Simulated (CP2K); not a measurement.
# PBE/DZVP-MOLOPT-SR-GTH (core potential) run of CH5GaO2 (SMILES [CH3][Ga]([OH])[OH])

What is the energy change on altering one bond length of CH5GaO2 at PBE/DZVP-MOLOPT-SR-GTH (core potential)? 

The results are computed with CP2K 2026.2.

1 further run of the same task is left out (set aside as unsound or not needed).

### 1 The system as given

CH5GaO2 has 9 atoms, charge 0, and is taken as a singlet. SMILES: `[CH3][Ga]([OH])[OH]`. The shape is that of a PBE0-D4/def2-TZVP optimisation. This is one conformer, not always the lowest.

Bond lengths: C1–Ga2 1.941 Å, Ga2–O3 1.791 Å, Ga2–O4 1.791 Å, C1–H5 1.090 Å, C1–H6 1.091 Å, C1–H7 1.091 Å, O3–H8 0.959 Å, O4–H9 0.959 Å. Some angles: C1–Ga2–O3 121.3°, C1–Ga2–O4 121.2°, O3–Ga2–O4 117.5°, Ga2–C1–H5 110.5°, Ga2–C1–H6 109.9°, Ga2–C1–H7 110.2°, Ga2–O3–H8 115.4°, Ga2–O4–H9 115.3°, H5–C1–H6 108.9°, H5–C1–H7 109.4°.

### 2 The energy at PBE/DZVP-MOLOPT-SR-GTH (core potential)

File job.inp:

```
&GLOBAL
  PROJECT job
  RUN_TYPE ENERGY
  PRINT_LEVEL MEDIUM
&END

&FORCE_EVAL
  METHOD QUICKSTEP
  &DFT
    BASIS_SET_FILE_NAME BASIS_MOLOPT
    POTENTIAL_FILE_NAME GTH_POTENTIALS
    # Quickstep
    &QS
      METHOD GPW
      EPS_DEFAULT 1.0E-10
    &END
    &MGRID
      CUTOFF 400
      REL_CUTOFF 50
      NGRIDS 4
    &END
    &POISSON
      PERIODIC NONE
      POISSON_SOLVER MULTIPOLE
    &END
    # self-consistent field
    &SCF
      SCF_GUESS ATOMIC
      EPS_SCF 1.0E-06
      MAX_SCF 30
      &OT
        MINIMIZER DIIS
        PRECONDITIONER FULL_SINGLE_INVERSE
      &END
      &OUTER_SCF
        EPS_SCF 1.0E-06
        MAX_SCF 8
      &END
    &END
    # functional
    &XC
      &XC_FUNCTIONAL PBE
      &END
    &END
    # extra output
    &PRINT
      &MOMENTS
        PERIODIC F
        REFERENCE COM
        MAX_MOMENT 1
      &END
      &MO_CUBES
        NLUMO 5
        NHOMO -1
        WRITE_CUBE F
      &END
      &HIRSHFELD OFF
      &END
    &END
  &END
  # structure
  &SUBSYS
    &CELL
      ABC 8.8 10.7 11.8
      PERIODIC NONE
    &END
    &COORD
      UNIT bohr
      C      0.2636168     1.3995312    -2.6184045
      Ga    -0.0421409    -0.3409066     0.5950748
      O      0.4495658    -3.6802416     0.8375266
      O     -0.8233537     1.3356584     3.4294750
      H      0.4909508     0.0462983    -4.1534290
      H      1.8997417     2.6548762    -2.5853343
      H     -1.4108695     2.5509413    -2.9646023
      H      0.2668293    -4.3737711     2.5012415
      H     -0.9272886     0.3204976     4.9265160
    &END
    &TOPOLOGY
      &CENTER_COORDINATES
      &END
    &END
    &KIND C
      BASIS_SET DZVP-MOLOPT-SR-GTH-q4
      POTENTIAL GTH-PBE-q4
    &END
    &KIND Ga
      BASIS_SET DZVP-MOLOPT-SR-GTH-q13
      POTENTIAL GTH-PBE-q13
    &END
    &KIND O
      BASIS_SET DZVP-MOLOPT-SR-GTH-q6
      POTENTIAL GTH-PBE-q6
    &END
    &KIND H
      BASIS_SET DZVP-MOLOPT-SR-GTH-q1
      POTENTIAL GTH-PBE-q1
    &END
  &END
&END
```

On the command line:

```
OMP_NUM_THREADS=1 cp2k.psmp -i job.inp -o job.out
```

The program printed:

```text
CP2K| version string:                                       CP2K version 2026.2
[...]
 GLOBAL| Method name                                                        CP2K
[...]
 GLOBAL| Run type                                                         ENERGY
[...]
 DFT| Spin restricted Kohn-Sham (RKS) calculation                            RKS
 DFT| Multiplicity                                                             1
[...]
 DFT| Charge                                                                   0
[...]
 FUNCTIONAL| PBE:
 QS| Method:                                                                 GPW
[...]
 QS| Density cutoff [a.u.]:                                                200.0
[...]
 QS| Relative density cutoff [a.u.]:                                        25.0
[...]
                             - Atoms:                                          9
[...]
                             - Spherical basis functions:                     89
[...]
 Number of electrons:                                                         34
[...]
     1 OT DIIS     0.80E-01    1.5     0.19748149      -111.5088447601 -1.12E+02
[...]
    25 OT DIIS     0.80E-01    1.6     0.00000080      -115.3208362070 -3.97E-10
  *** SCF run converged in    25 steps ***
[...]
  Overlap energy of the core charge distribution:               0.00000102864901
  Self energy of the core charge distribution:               -200.73370985826381
  Core Hamiltonian energy:                                     59.75666452822546
  Hartree energy:                                              46.43849545312195
  Exchange-correlation energy:                                -20.78228735868622
  Total energy:                                              -115.32083620695362
[...]
                     Mulliken Population Analysis
 #  Atom  Element  Kind  Atomic population                           Net charge
       1     C        1          4.339165                             -0.339165
       2     Ga       2         12.335679                              0.664321
       3     O        3          6.385375                             -0.385375
       4     O        3          6.385697                             -0.385697
       5     H        4          0.924682                              0.075318
       6     H        4          0.925700                              0.074300
       7     H        4          0.925445                              0.074555
       8     H        4          0.888910                              0.111090
       9     H        4          0.889348                              0.110652
 # Total charge                             34.000000                  0.000000
[...]
  Dipole moment [Debye]
    X= -0.1602075E-01 Y= -0.1534949E+00 Z=  0.2984409E+00  Total=      0.3359826
[...]
 HOMO - LUMO gap [eV] :    6.027436
 ENERGY| Total FORCE_EVAL ( QS ) energy [hartree]           -115.320836206953615
[...]
```

Run time: 44 s. Hardware: 1 thread of Arm Neoverse V1, shared host; peak memory 0.85 GiB.

### 3 The distorted shape

File molecule.inp:

```
&FORCE_EVAL
  METHOD QS
  &DFT
    BASIS_SET_FILE_NAME BASIS_MOLOPT
    POTENTIAL_FILE_NAME GTH_POTENTIALS
    &QS
      METHOD GPW
      EPS_DEFAULT 1.0E-10
    &END
    &MGRID
      CUTOFF 400
      REL_CUTOFF 50
      NGRIDS 4
    &END
    &POISSON
      PERIODIC NONE
      POISSON_SOLVER MULTIPOLE
    &END
    &SCF
      SCF_GUESS ATOMIC
      EPS_SCF 1.0E-06
      MAX_SCF 40
      &OT
        MINIMIZER DIIS
        PRECONDITIONER FULL_ALL
      &END
      &OUTER_SCF
        EPS_SCF 1.0E-06
        MAX_SCF 8
      &END
    &END
    # exchange and correlation
    &XC
      &XC_FUNCTIONAL PBE
      &END
    &END
    &PRINT
      &MOMENTS
        PERIODIC F
        REFERENCE COM
        MAX_MOMENT 1
      &END
      &MO_CUBES
        NLUMO 1
        NHOMO -1
        WRITE_CUBE F
      &END
      &HIRSHFELD OFF
      &END
    &END
  &END
  &SUBSYS
    # box in angstrom
    &CELL
      ABC 8.8 10.7 11.9
      PERIODIC NONE
    &END
    &COORD
      C      4.410150     6.545400     4.420783
      Ga     4.248350     5.624400     6.121282
      O      4.508550     3.857300     6.249583
      O      3.834950     6.511600     7.621183
      H      4.548498     5.721868     3.486618
      H      5.275950     7.209700     4.438283
      H      3.524050     7.154700     4.237582
      H      4.411850     3.490300     7.129983
      H      3.779950     5.974400     8.413382
    &END
    &KIND C
      BASIS_SET DZVP-MOLOPT-SR-GTH-q4
      POTENTIAL GTH-PBE-q4
    &END
    &KIND Ga
      BASIS_SET DZVP-MOLOPT-SR-GTH-q13
      POTENTIAL GTH-PBE-q13
    &END
    &KIND O
      BASIS_SET DZVP-MOLOPT-SR-GTH-q6
      POTENTIAL GTH-PBE-q6
    &END
    &KIND H
      BASIS_SET DZVP-MOLOPT-SR-GTH-q1
      POTENTIAL GTH-PBE-q1
    &END
  &END
&END
&GLOBAL
  PROJECT molecule
  RUN_TYPE ENERGY
  PRINT_LEVEL MEDIUM
&END
```

On the command line:

```
OMP_NUM_THREADS=1 cp2k.psmp -i molecule.inp > molecule.out 2>&1
```

The program printed (excerpt; [...] marks lines left out):

```text
CP2K| version string:                                       CP2K version 2026.2
[...]
 GLOBAL| Method name                                                        CP2K
[...]
 GLOBAL| Run type                                                         ENERGY
[...]
 DFT| Spin restricted Kohn-Sham (RKS) calculation                            RKS
 DFT| Multiplicity                                                             1
[...]
 DFT| Charge                                                                   0
[...]
 FUNCTIONAL| PBE:
 QS| Method:                                                                 GPW
[...]
 QS| Density cutoff [a.u.]:                                                200.0
[...]
 QS| Relative density cutoff [a.u.]:                                        25.0
[...]
                             - Atoms:                                          9
[...]
                             - Spherical basis functions:                     89
[...]
 Number of electrons:                                                         34
[...]
     1 OT DIIS     0.15E+00    1.5     0.22900242      -111.5715286025 -1.12E+02
[...]
    31 OT DIIS     0.15E+00    1.7     0.00000086      -115.3098924887 -1.36E-10
  *** SCF run converged in    31 steps ***
[...]
  Overlap energy of the core charge distribution:               0.00000071463713
  Self energy of the core charge distribution:               -200.73370985826381
  Core Hamiltonian energy:                                     59.62349739346094
  Hartree energy:                                              46.53697250632229
  Exchange-correlation energy:                                -20.73665324485836
  Total energy:                                              -115.30989248870179
[...]
                     Mulliken Population Analysis
 #  Atom  Element  Kind  Atomic population                           Net charge
       1     C        1          4.364464                             -0.364464
       2     Ga       2         12.362491                              0.637509
       3     O        3          6.384972                             -0.384972
       4     O        3          6.385559                             -0.385559
[...]
  Dipole moment [Debye]
    X= -0.1604554E-01 Y= -0.1522282E+00 Z=  0.2920685E+00  Total=      0.3297497
[...]
 HOMO - LUMO gap [eV] :    6.013959
 ENERGY| Total FORCE_EVAL ( QS ) energy [hartree]           -115.309892488701792
[...]
```

It took 54 s on 1 thread of Arm Neoverse V1, shared host; peak memory 0.85 GiB.

### 4 Results

At PBE/DZVP-MOLOPT-SR-GTH (core potential):

| quantity | value |
| --- | --- |
| first shape: total energy | -115.32084 Eh |
| first shape: dipole moment | 0.34 D |
| first shape: HOMO energy | -6.87 eV |
| first shape: LUMO energy | -0.84 eV |
| first shape: HOMO–LUMO gap | 6.03 eV |
| distorted shape: total energy | -115.30989 Eh |
| distorted shape: dipole moment | 0.33 D |
| distorted shape: HOMO energy | -6.87 eV |
| distorted shape: LUMO energy | -0.85 eV |
| distorted shape: HOMO–LUMO gap | 6.01 eV |
| energy change with the C1–H5 bond stretched from 1.090 to 1.253 Å | 0.298 eV |

**Reading.** With the C1–H5 bond stretched from 1.090 to 1.253 Å the energy rises by 0.30 eV (28.7 kJ/mol). The first shape isn't relaxed at this level, so the change isn't measured from a minimum.
